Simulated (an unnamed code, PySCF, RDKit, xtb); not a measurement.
# Isomers of GaPF6, a sample narrowed down, part 2 of 2

A sample of isomers of GaPF6 is drawn. Aim: find which of them has the lowest free energy at 298.15 K, then its properties. The sample is small against all isomers, and the most stable one of this formula need not be in it. One structure proposed beforehand is put among the starts (marked given), to see whether the search confirms or beats it.

xtb, the unnamed code and PySCF; isolated molecules.

### Step 12. The ranking

Energies in kcal/mol from c405a; G adds the thermal terms to the CCSD(T)/def2-SVP + MP2/def2-TZVPP - MP2/def2-SVP energy.

```tsv
label	SMILES	spin	PBE0-D4/def2-SVP	HF/def2-SVP	MP2/def2-SVP	CCSD(T)/def2-SVP + MP2/def2-TZVPP - MP2/def2-SVP	G	share at equilibrium	T1
c405a	F[P+](F)(F)[Ga-]([F])([F])[F]	singlet	0.0	0.0	0.0	0.0	0.0	100.0 %	0.014
c405at	[F][Ga]1[F][P]([F])([F])([F])[F]1 ‡	triplet	57.3	58.6	66.3	72.9	70.6	< 0.1 %	0.014
```

‡ marks the bonded skeleton alone, with all bonds drawn single: no Lewis structure was assigned that passes a check against the bond lengths.

Lowest found: c405a, `F[P+](F)(F)[Ga-]([F])([F])[F]`, a singlet. Bond lengths: F4–Ga7 1.744 Å, F5–Ga7 1.744 Å, F6–Ga7 1.744 Å, F1–P8 1.568 Å, F2–P8 1.568 Å, F3–P8 1.568 Å, Ga7–P8 2.549 Å. Some angles: F4–Ga7–F5 119.0°, F4–Ga7–F6 118.9°, F4–Ga7–P8 95.9°, F5–Ga7–F6 118.9°, F5–Ga7–P8 96.1°, F6–Ga7–P8 96.0°, F1–P8–F2 100.6°, F1–P8–F3 100.6°, F1–P8–Ga7 117.3°, F2–P8–F3 100.6°.

```xyz
8

F     0.8948   -1.5175    1.4306
F     0.7581   -1.9213   -0.9448
F     2.2565   -0.2328   -0.0923
F    -0.5240    1.9964    1.2195
F    -0.6993    1.5012   -1.7388
F    -2.3923   -0.1018    0.1562
Ga   -1.0734    1.0081   -0.1084
P     0.7795   -0.7323    0.0779
```

### Step 13. Density, orbitals and dipole (PBE0/def2-SVPD)

Input file input.yaml:

```yaml
crystal:
  periodic: [false, false, false]
  atoms:
    - {symbol: F, position_ang: [0.894830, -1.517507, 1.430647]}
    - {symbol: F, position_ang: [0.758121, -1.921293, -0.944769]}
    - {symbol: F, position_ang: [2.256506, -0.232752, -0.092319]}
    - {symbol: F, position_ang: [-0.524049, 1.996361, 1.219541]}
    - {symbol: F, position_ang: [-0.699266, 1.501170, -1.738830]}
    - {symbol: F, position_ang: [-2.392308, -0.101816, 0.156214]}
    - {symbol: Ga, position_ang: [-1.073359, 1.008126, -0.108353]}
    - {symbol: P, position_ang: [0.779535, -0.732289, 0.077868]}
basis:
  gaussian: {orbitals: def2-SVPD}
hamiltonian: {xc: {name: PBE0}}
output: {forces: true, orbitals: {seedname: orbitals}}
```

Launch:

```
$ dft run input.yaml --threads 2 --pin off --max-ram 6090MiB --events-out events.jsonl --progress --plain --runs-dir runs
```

Standard output (excerpt; [...] marks lines left out):

```text
Warning: RAYON_NUM_THREADS=2 ignored (pool sized by the plan → 2); use --threads N
Functional definition: PBE0
  name "PBE0"
[...]
1902 factors; integrals over basis functions are off by at most 3.7e-4 eV
[...]
mean field -77926.93503095 eV, -2863.7620416139 hartree, gradient 6.4e-5 eV, S^2 0.000000; 0 other end points of the search recorded, 0 dependent functions left out
[...]
reference -77926.93508191 eV, -2863.7620434865 hartree; 50, 50 occupied and 150, 150 virtual orbitals, 1902 factors
Total energy: -77926.93508191 eV, -2863.7620434865 hartree
Atom 0 at     0.894830    -1.517507     1.430647 Å, force     0.038606    -0.152345     0.233218 eV/Å
Atom 1 at     0.758121    -1.921293    -0.944769 Å, force     0.014220    -0.221732    -0.173052 eV/Å
Atom 2 at     2.256506    -0.232752    -0.092319 Å, force     0.271519     0.068463    -0.026620 eV/Å
Atom 3 at    -0.524049     1.996361     1.219541 Å, force     0.092102     0.172520     0.227049 eV/Å
Atom 4 at    -0.699266     1.501170    -1.738830 Å, force     0.061684     0.086005    -0.277987 eV/Å
Atom 5 at    -2.392308    -0.101816     0.156214 Å, force    -0.227600    -0.187814     0.044260 eV/Å
Atom 6 at    -1.073359     1.008126    -0.108353 Å, force    -0.019404     0.017113    -0.002346 eV/Å
Atom 7 at     0.779535    -0.732289     0.077868 Å, force    -0.231129     0.217790    -0.024523 eV/Å
Dipole moment:     0.430312    -0.404094     0.042506 e Å
```

Run time: 10 s. Hardware: 2 threads of Arm Neoverse V1, shared host; peak memory 0.71 GiB.

### Step 14. Electronic excitations (TD-PBE0/def2-SVPD)

An in-house driver calls PySCF's response routines at TD-PBE0/def2-SVPD; it has no typed input.

Standard output:

```text
coarse grid: 45632 points
cycle   1  E = -2863.4711274756  dE =  3.758e-01  |g| = 1.282e+00  |ddm| = 3.728e+00
cycle   2  E = -2862.8592317821  dE =  6.119e-01  |g| = 2.340e+00  |ddm| = 2.930e+00
cycle   3  E = -2863.7596611100  dE = -9.004e-01  |g| = 1.193e-01  |ddm| = 1.835e+00
cycle   4  E = -2863.7612296429  dE = -1.569e-03  |g| = 7.278e-02  |ddm| = 1.717e-01
cycle   5  E = -2863.7620151510  dE = -7.855e-04  |g| = 1.720e-02  |ddm| = 5.546e-02
cycle   6  E = -2863.7620618786  dE = -4.673e-05  |g| = 3.068e-03  |ddm| = 1.422e-02
cycle   7  E = -2863.7620629309  dE = -1.052e-06  |g| = 8.083e-04  |ddm| = 2.649e-03
final grid: 94840 points
cycle   8  E = -2863.7619230439  dE = -1.657e-07  |g| = 9.142e-04  |ddm| = 2.458e-03
cycle   9  E = -2863.7619230139  dE =  3.002e-08  |g| = 1.061e-03  |ddm| = 1.258e-03
cycle  10  E = -2863.7619231380  dE = -1.242e-07  |g| = 7.183e-05  |ddm| = 6.264e-04
cycle  11  E = -2863.7619231388  dE = -7.381e-10  |g| = 2.423e-05  |ddm| = 6.740e-05
converged SCF energy = -2863.7619231388

Static polarisability (au): isotropic 49.454, principal 47.480 47.488 53.392

Singlet excitations
state   eV       nm        f      main configurations
  1   7.9376    156.2   0.04004   H->L 0.87
  2   7.9387    156.2   0.03989   H->L+1 0.87
  3   8.1465    152.2   0.00000   H-1->L+2 0.85
  4   8.1702    151.8   0.18747   H->L+2 0.93
  5   8.2642    150.0   0.01562   H-1->L 0.45, H-1->L+1 0.15, H-3->L 0.10
  6   8.2652    150.0   0.01568   H-1->L+1 0.44, H-1->L 0.15, H-2->L 0.11
  7   8.3910    147.8   0.00539   H-4->L+2 0.42, H-5->L+2 0.13, H-5->L 0.12
  8   8.3916    147.7   0.00503   H-5->L+2 0.41, H-4->L+2 0.13, H-4->L 0.12

Triplet excitations (Tamm-Dancoff, eV): 6.4571 6.4586 7.5217
```

The roots found:

```tsv
excited state	energy (eV)	strength
1	7.938	0.0400
2	7.939	0.0399
3	8.146	0.0000
4	8.170	0.1875
5	8.264	0.0156
6	8.265	0.0157
7	8.391	0.0054
8	8.392	0.0050
```

### Step 15. NMR shieldings (GIAO PBE0/pcSseg-1)

An in-house driver calls PySCF's response routines at GIAO PBE0/pcSseg-1; it has no typed input.

Standard output:

```text
coarse grid: 45632 points
cycle   1  E = -2863.9188089302  dE =  3.886e-01  |g| = 1.621e+00  |ddm| = 3.045e+00
cycle   2  E = -2863.1749019457  dE =  7.439e-01  |g| = 2.767e+00  |ddm| = 2.582e+00
cycle   3  E = -2864.2722820236  dE = -1.097e+00  |g| = 1.956e-01  |ddm| = 1.732e+00
cycle   4  E = -2864.2765066737  dE = -4.225e-03  |g| = 9.374e-02  |ddm| = 1.368e-01
cycle   5  E = -2864.2774918767  dE = -9.852e-04  |g| = 2.036e-02  |ddm| = 4.684e-02
cycle   6  E = -2864.2775484538  dE = -5.658e-05  |g| = 5.391e-03  |ddm| = 1.222e-02
cycle   7  E = -2864.2775517500  dE = -3.296e-06  |g| = 1.097e-03  |ddm| = 3.341e-03
final grid: 94840 points
cycle   8  E = -2864.2774082191  dE = -1.364e-07  |g| = 1.196e-03  |ddm| = 1.784e-03
cycle   9  E = -2864.2774081483  dE =  7.076e-08  |g| = 1.457e-03  |ddm| = 1.538e-03
cycle  10  E = -2864.2774083825  dE = -2.341e-07  |g| = 1.339e-04  |ddm| = 7.562e-04
cycle  11  E = -2864.2774083848  dE = -2.308e-09  |g| = 3.393e-05  |ddm| = 8.347e-05
cycle  12  E = -2864.2774083849  dE = -1.437e-10  |g| = 4.555e-06  |ddm| = 2.149e-05
converged SCF energy = -2864.2774083849

GIAO shielding tensors (ppm)
atom      isotropic    diamagn.    paramagn.     s11        s22        s33       span
  0 F      219.023     471.448    -252.425     99.326    214.262    343.481    244.154
  1 F      219.015     471.448    -252.433     99.380    214.222    343.444    244.064
  2 F      219.030     471.448    -252.418     99.392    214.234    343.463    244.071
  3 F      358.655     475.332    -116.677    300.453    345.992    429.519    129.066
  4 F      358.834     475.324    -116.490    300.621    346.198    429.682    129.061
  5 F      358.745     475.328    -116.583    300.540    346.097    429.598    129.058
  6 Ga    1643.906    2639.690    -995.784   1391.335   1769.930   1770.453    379.119
  7 P      210.912     960.854    -749.943    152.148    152.209    328.377    176.229
```

Isotropic shieldings, averaged over atoms that the bond graph makes equivalent (absolute, not shifts):

```tsv
atoms	shielding (ppm)
F1, F2, F3	219.0
F4, F5, F6	358.7
Ga7	1643.9
P8	210.9
```

### Step 16. The cation at the same geometry (PBE0/def2-SVPD)

input.yaml: that of step 13 with these lines changed.

```diff
@@ -12,4 +12,9 @@
 basis:
-  gaussian: {orbitals: def2-SVPD}
-hamiltonian: {xc: {name: PBE0}}
-output: {forces: true, orbitals: {seedname: orbitals}}
+  gaussian:
+    orbitals: def2-SVPD
+magnetization:
+  spin_polarized: true
+  initial_magnetization: 1
+total_charge: 1
+hamiltonian:
+  xc: {name: PBE0}
```

Launch:

```
$ dft run input.yaml --threads 2 --pin off --max-ram 6090MiB --events-out events.jsonl --progress --plain --runs-dir runs
```

Standard output:

```text
Warning: RAYON_NUM_THREADS=2 ignored (pool sized by the plan → 2); use --threads N
[... 2 set-up lines as earlier in the session ...]
  parameter a = 0.25
  parameter kappa = 0.804
  parameter beta = 0.06672455060314922
  exchange = (1 - a)*pbe_x(kappa = kappa, mu = beta*pi^2/3) + a*exact_x
  correlation = pbe_c(beta = beta)
1902 factors; integrals over basis functions are off by at most 3.7e-4 eV
mean field evaluation 1: about -77894.3808 eV, gradient 7.6e1 eV
mean field evaluation 2: about -77732.5728 eV, gradient 2.1e2 eV
mean field evaluation 4: about -77912.6849 eV, gradient 1.9e1 eV
mean field evaluation 8: about -77913.8069 eV, gradient 8.6e-1 eV
mean field evaluation 16: about -77913.8865 eV, gradient 2.6e-2 eV
mean field evaluation 32: about -77913.8865 eV, gradient 1.1e-4 eV
mean field -77913.88650579 eV, -2863.2825171587 hartree, gradient 9.3e-6 eV, S^2 0.757944; 6 other end points of the search recorded, 0 dependent functions left out
reference -77913.88656315 eV, -2863.2825192665 hartree; 50, 49 occupied and 150, 151 virtual orbitals, 1902 factors
Total energy: -77913.88656315 eV, -2863.2825192665 hartree
```

Run time: 41 s. Hardware: 2 threads of Arm Neoverse V1, shared host; peak memory 1 GiB.

Difference from the parent: 13.05 eV.

### Step 17. The anion at the same geometry (PBE0/def2-SVPD)

input.yaml: that of step 16 with these lines changed.

```diff
@@ -14,2 +14,3 @@
     orbitals: def2-SVPD
+total_charge: -1
 magnetization:
@@ -17,4 +18,5 @@
   initial_magnetization: 1
-total_charge: 1
 hamiltonian:
-  xc: {name: PBE0}
+  xc: pbe0
+scf:
+  lower_state_search: off
```

Launch:

```
$ dft run input.yaml --threads 2 --pin off --max-ram 6090MiB --events-out events.jsonl --progress --plain --runs-dir runs
```

Standard output (excerpt; [...] marks lines left out):

```text
Warning: RAYON_NUM_THREADS=2 ignored (pool sized by the plan → 2); use --threads N
[... 2 set-up lines as earlier in the session ...]
[...]
1902 factors; integrals over basis functions are off by at most 3.7e-4 eV
[...]
mean field -77926.87026466 eV, -2863.7596614966 hartree, gradient 3.8e-6 eV, S^2 0.753159; 0 other end points of the search recorded, 0 dependent functions left out
reference -77926.87031385 eV, -2863.7596633042 hartree; 51, 50 occupied and 149, 150 virtual orbitals, 1902 factors
Total energy: -77926.87031385 eV, -2863.7596633042 hartree
Checks for a lower state left out: stability, starts, cluster_reference, orbital_swaps, neighbouring_geometries, increment
```

Run time: 20 s. Hardware: 2 threads of Arm Neoverse V1, shared host; peak memory 0.86 GiB.

Parent less the species with the added electron: -0.06 eV. In this basis the extra electron isn't bound at this geometry, so the number hangs on the basis; a diffuse state bound by the dipole can't be described by it.

### Step 18. The triplet at the same geometry (PBE0/def2-SVPD)

Input file input.yaml:

```yaml
crystal:
  periodic: [false, false, false]
  atoms:
    - symbol: F
      position_ang: [0.894830, -1.517507, 1.430647]
    - symbol: F
      position_ang: [0.758121, -1.921293, -0.944769]
    - symbol: F
      position_ang: [2.256506, -0.232752, -0.092319]
    - symbol: F
      position_ang: [-0.524049, 1.996361, 1.219541]
    - symbol: F
      position_ang: [-0.699266, 1.501170, -1.738830]
    - symbol: F
      position_ang: [-2.392308, -0.101816, 0.156214]
    - symbol: Ga
      position_ang: [-1.073359, 1.008126, -0.108353]
    - symbol: P
      position_ang: [0.779535, -0.732289, 0.077868]
basis:
  gaussian: {orbitals: def2-SVPD}
total_charge: 0
magnetization: {spin_polarized: true, initial_magnetization: 2}
hamiltonian: {xc: pbe0}
```

Launch:

```
$ dft run input.yaml --threads 2 --pin off --max-ram 6090MiB --events-out events.jsonl --progress --plain --runs-dir runs
```

Standard output (excerpt; [...] marks lines left out):

```text
Warning: RAYON_NUM_THREADS=2 ignored (pool sized by the plan → 2); use --threads N
[... 7 set-up lines as earlier in the session ...]
1902 factors; integrals over basis functions are off by at most 3.7e-4 eV
mean field evaluation 1: about -77905.8875 eV, gradient 5.8e1 eV
mean field evaluation 2: about -77727.6415 eV, gradient 1.9e2 eV
mean field evaluation 4: about -77916.4754 eV, gradient 2.7e1 eV
mean field evaluation 8: about -77920.3499 eV, gradient 7.4e-1 eV
mean field evaluation 16: about -77920.4371 eV, gradient 2.0e-2 eV
mean field evaluation 32: about -77920.4371 eV, gradient 2.5e-5 eV
mean field evaluation 64: about -77920.4366 eV, gradient 2.5e-3 eV
mean field -77920.43741187 eV, -2863.5232585167 hartree, gradient 3.5e-6 eV, S^2 2.005498; 8 other end points of the search recorded, 0 dependent functions left out
reference -77920.43746396 eV, -2863.5232604311 hartree; 51, 49 occupied and 149, 151 virtual orbitals, 1902 factors
Total energy: -77920.43746396 eV, -2863.5232604311 hartree
```

Wall time 2.5 min (2 threads of Arm Neoverse V1, shared host); peak memory 1.2 GiB.

It lies 6.50 eV above the singlet.

### Step 19. Outcome

What follows sums up all 2 parts.

| quantity | value |
| --- | --- |
| lowest structure found | F[P+](F)(F)[Ga-]([F])([F])[F], singlet |
| next finalist | [F][Ga]1[F][P]([F])([F])([F])[F]1 ‡, triplet, 70.6 kcal/mol higher in G |
| share at equilibrium, among the finalists | 100.0 % |
| funnel | 2 starts, 2 minima at GFN2-xTB from these starts (3 with those found later), 3 screening runs, 3 relaxed, 2 ranked |
| dipole moment (PBE0/def2-SVPD) | 2.84 D |
| HOMO energy (PBE0/def2-SVPD) | -10.95 eV |
| LUMO energy (PBE0/def2-SVPD) | -1.87 eV |
| HOMO–LUMO gap (PBE0/def2-SVPD) | 9.08 eV |
| lowest excitation (TD-PBE0/def2-SVPD) | 7.94 eV (f = 0.040) |
| lowest triplet excitation, same level, Tamm-Dancoff | 6.46 eV |
| vertical ionisation energy | 13.05 eV |
| vertical electron affinity | -0.06 eV (unbound: the value depends on the basis) |
| vertical triplet less singlet | +6.50 eV |

In words: The lowest structure found is `F[P+](F)(F)[Ga-]([F])([F])[F]`. The margin of 70.6 kcal/mol over the next finalist is beyond the usual error of the last level; it says nothing of structures that weren't ranked. PBE0-D4/def2-SVP, HF/def2-SVP and MP2/def2-SVP already put its bonding pattern lowest among the structures in one piece. The winner is a donor-acceptor adduct; its parts set free weren't ranked, and entropy favours them in the gas. The structure proposed beforehand is the winner. Lowest found is not proven lowest: the search is finite, and each finalist counts with one conformer. Only 1 drawn pattern was tried, so whole families of isomers are missing, and the result ranks this sample alone.

‡ marks the bonded skeleton alone, with all bonds drawn single: no Lewis structure was assigned that passes a check against the bond lengths.
